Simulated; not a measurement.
# MgF2: energies, forces and stress near the listed structure

Aim: see how energy, forces, stress and gap of MgF2 answer to further strains and shifts, swapped elements, distortions that keep the symmetry, other functionals. Nothing is relaxed unless a step says so.

Computed with an electronic-structure code (DFT PBE, scalar-relativistic, plane waves, PAW, unless a step's input says otherwise).

## (1) Starting point

It takes space group Amm2 (No. 38, orthorhombic). Conventional cell: a = 3.245 Å, b = 2.831 Å, c = 6.991 Å, α = 90.00°, β = 90.00°, γ = 90.00°. Mg (site symmetry mm2) is surrounded by 7 F at 2.01 to 2.18 Å. F (site symmetry mm2) has 4 Mg at 2.18 Å as nearest neighbours. Around F (site symmetry mm2) lie 3 Mg at 2.01 to 2.05 Å.

Coordinates:

```cif
data_structure
_symmetry_space_group_name_H-M 'P 1'
_symmetry_Int_Tables_number 1
_cell_length_a 3.2449
_cell_length_b 3.7713
_cell_length_c 3.7713
_cell_angle_alpha 44.085
_cell_angle_beta 90.000
_cell_angle_gamma 90.000
_cell_volume 32.11
loop_
_atom_site_label
_atom_site_type_symbol
_atom_site_fract_x
_atom_site_fract_y
_atom_site_fract_z
_atom_site_occupancy
Mg1 Mg 0.50000 0.01288 0.01288 1
F1 F 0.00000 0.56224 0.56224 1
F2 F 0.50000 0.29988 0.29988 1
```

The structure comes from the Materials Project (structure only).

## (2) A change within the space group

Against the listed cell: strain xx, yy, zz, yz, xz, xy = +3.7, +5.3, +4.0, +0.0, +0.0, +0.0 %; atoms moved by 0.25 Å root mean square, at most 0.34 Å.

input.yaml reads:

```yaml
crystal:
  lattice:
    - [3.3657582973, 0.0, 0.0]
    - [0.0, 1.4909811047, 3.6340590272]
    - [0.0, -1.4909811047, 3.6340590272]
  atoms:
    - { symbol: Mg, position: [0.5, -0.0353620655, -0.0353620655] }
    - { symbol: F, position: [0.0, 0.5994923837, 0.5994923837] }
    - { symbol: F, position: [0.5, 0.3108691819, 0.3108691819] }
basis:
  ecutwfc: 420
kpoints:
  mp_grid: { grid: [8, 8, 8] }
hamiltonian:
  xc: pbe
scf:
  occupations: { method: gaussian, width: 0.02 }
output:
  forces: true
  stress: true
  eigenvalues: true
```

Started as:

```console
> dft run input.yaml --threads 1 --pin off --max-ram 1331MiB --backend cpu --events-out ev --progress --plain --runs-dir out
```

## (3) Functional and cell changed: r2SCAN

input.yaml reads:

```yaml
crystal:
  lattice:
    - [3.308811092, 0.0, 0.0]
    - [0.0, 1.443255216, 3.5645309067]
    - [0.0, -1.443255216, 3.5645309067]
  atoms:
    - { symbol: Mg, position: [0.5, 0.012882, 0.012882] }
    - { symbol: F, position: [0.0, 0.562239, 0.562239] }
    - { symbol: F, position: [0.5, 0.2998785, 0.2998785] }
basis:
  ecutwfc: 500
kpoints:
  mp_grid: { grid: [8, 8, 8] }
hamiltonian:
  xc: r2scan
scf:
  occupations: { method: gaussian, width: 0.02 }
output:
  forces: true
  stress: true
  eigenvalues: true
  populations: true
```

## (4) Functional and cell changed: LDA

Edit input.yaml of step 3 so:

```diff
@@ -2,5 +2,5 @@
   lattice:
-    - [3.308811092, 0.0, 0.0]
-    - [0.0, 1.443255216, 3.5645309067]
-    - [0.0, -1.443255216, 3.5645309067]
+    - [3.1570167751, 0.0, 0.0]
+    - [0.0, 1.3770447454, 3.4010052418]
+    - [0.0, -1.3770447454, 3.4010052418]
   atoms:
@@ -10,3 +10,3 @@
 basis:
-  ecutwfc: 500
+  ecutwfc: 420
 kpoints:
@@ -14,3 +14,3 @@
 hamiltonian:
-  xc: r2scan
+  xc: lda
 scf:
```

## (5) A distortion that keeps the symmetry

input.yaml reads:

```yaml
crystal:
  lattice:
    - [3.3846433534, 0.0, 0.0]
    - [0.0, 1.4465954621, 3.7090752899]
    - [0.0, -1.4465954621, 3.7090752899]
  atoms:
    - { symbol: Mg, position: [0.5, 0.0143357751, 0.0143357751] }
    - { symbol: F, position: [0.0, 0.5177346676, 0.5177346676] }
    - { symbol: F, position: [0.5, 0.3429290573, 0.3429290573] }
basis:
  ecutwfc: 420
kpoints:
  mp_grid: { grid: [8, 8, 8] }
hamiltonian:
  xc: pbe
scf:
  occupations: { method: gaussian, width: 0.02 }
output:
  forces: true
  stress: true
  eigenvalues: true
```

## (6) Functional and cell changed: r2SCAN

input.yaml reads:

```yaml
crystal:
  lattice:
    - [2.9836117239, 0.0, 0.0]
    - [0.0, 1.3751906258, 3.6199017176]
    - [0.0, -1.3751906258, 3.6199017176]
  atoms:
    - { symbol: Mg, position: [0.5, 0.0271894923, 0.0271894923] }
    - { symbol: F, position: [0.0, 0.5782578598, 0.5782578598] }
    - { symbol: F, position: [0.5, 0.2695521479, 0.2695521479] }
basis:
  ecutwfc: 500
kpoints:
  mp_grid: { grid: [8, 8, 8] }
hamiltonian:
  xc: r2scan
scf:
  occupations: { method: gaussian, width: 0.02 }
output:
  forces: true
  stress: true
  eigenvalues: true
```

## (7) Substitution of an element, cell strained: Mg → Be, first probe

input.yaml reads:

```yaml
crystal:
  lattice:
    - [3.0869061475, 0.0, 0.0]
    - [0.0, 1.2233179964, 3.2797812478]
    - [0.0, -1.2233179964, 3.2797812478]
  atoms:
    - { symbol: Be, position: [0.5, 0.0009697074, 0.0009697074] }
    - { symbol: F, position: [0.0, 0.5702082611, 0.5702082611] }
    - { symbol: F, position: [0.5, 0.3038215314, 0.3038215314] }
basis:
  ecutwfc: 420
kpoints:
  mp_grid: { grid: [6, 8, 8] }
hamiltonian:
  xc: pbe
scf:
  occupations: { method: gaussian, width: 0.1 }
output:
  forces: true
  stress: true
  eigenvalues: true
```

## (8) Substitution of an element, cell strained: Mg → Be

Edit input.yaml of step 7 so:

```diff
@@ -12,3 +12,3 @@
 kpoints:
-  mp_grid: { grid: [6, 8, 8] }
+  mp_grid: { grid: [8, 10, 10] }
 hamiltonian:
@@ -16,3 +16,3 @@
 scf:
-  occupations: { method: gaussian, width: 0.1 }
+  occupations: { method: gaussian, width: 0.02 }
 output:
@@ -21 +21,2 @@
   eigenvalues: true
+  populations: true
```

**Question.** What will these runs give? Wanted: for each run, case; energy; pressure; largest force.

The runs gave:

| step | case | energy (meV/atom) | pressure (GPa) | largest force (eV/Å) | gap on the mesh (eV) |
| --- | --- | --- | --- | --- | --- |
| 2 | a change within the space group | +0.0 | -3.5 | 1.90 | 4.65 |
| 3 | functional and cell changed: r2SCAN | n/a | -9.5 | 0.12 | 6.15 |
| 4 | functional and cell changed: LDA | n/a | -0.6 | 0.13 | 5.90 |
| 5 | a distortion that keeps the symmetry | +138.3 | 5.2 | 3.61 | 4.13 |
| 6 | functional and cell changed: r2SCAN | n/a | 8.9 | 4.21 | 6.79 |
| 8 | substitution of an element, cell strained: Mg → Be | n/a | -6.8 | 1.07 | 5.27 |

Energies are counted from step 2, with the smearing taken to zero. Other atoms or functionals have another zero of energy (n/a). 

In words: Among the distorted cells of the listed formula and level the largest force, 3.61 eV/Å, acts on F3 in step 5. Among the distorted cells of the listed formula and level the gap runs from 4.13 eV to 4.65 eV.

These are semilocal Kohn-Sham gaps, which aren't the measured quantity. Such gaps usually fall short of the measured ones.

Wall time of the runs with 3 atoms in the input: PBE single point (4 runs), 5.3 to 12 s each; LDA single point, 9.7 s; r2SCAN single point (2 runs), 17 to 23 s each. They ran on one thread (processor not recorded). The times give a sense of scale, and aren't a controlled comparison. The program was a development build.
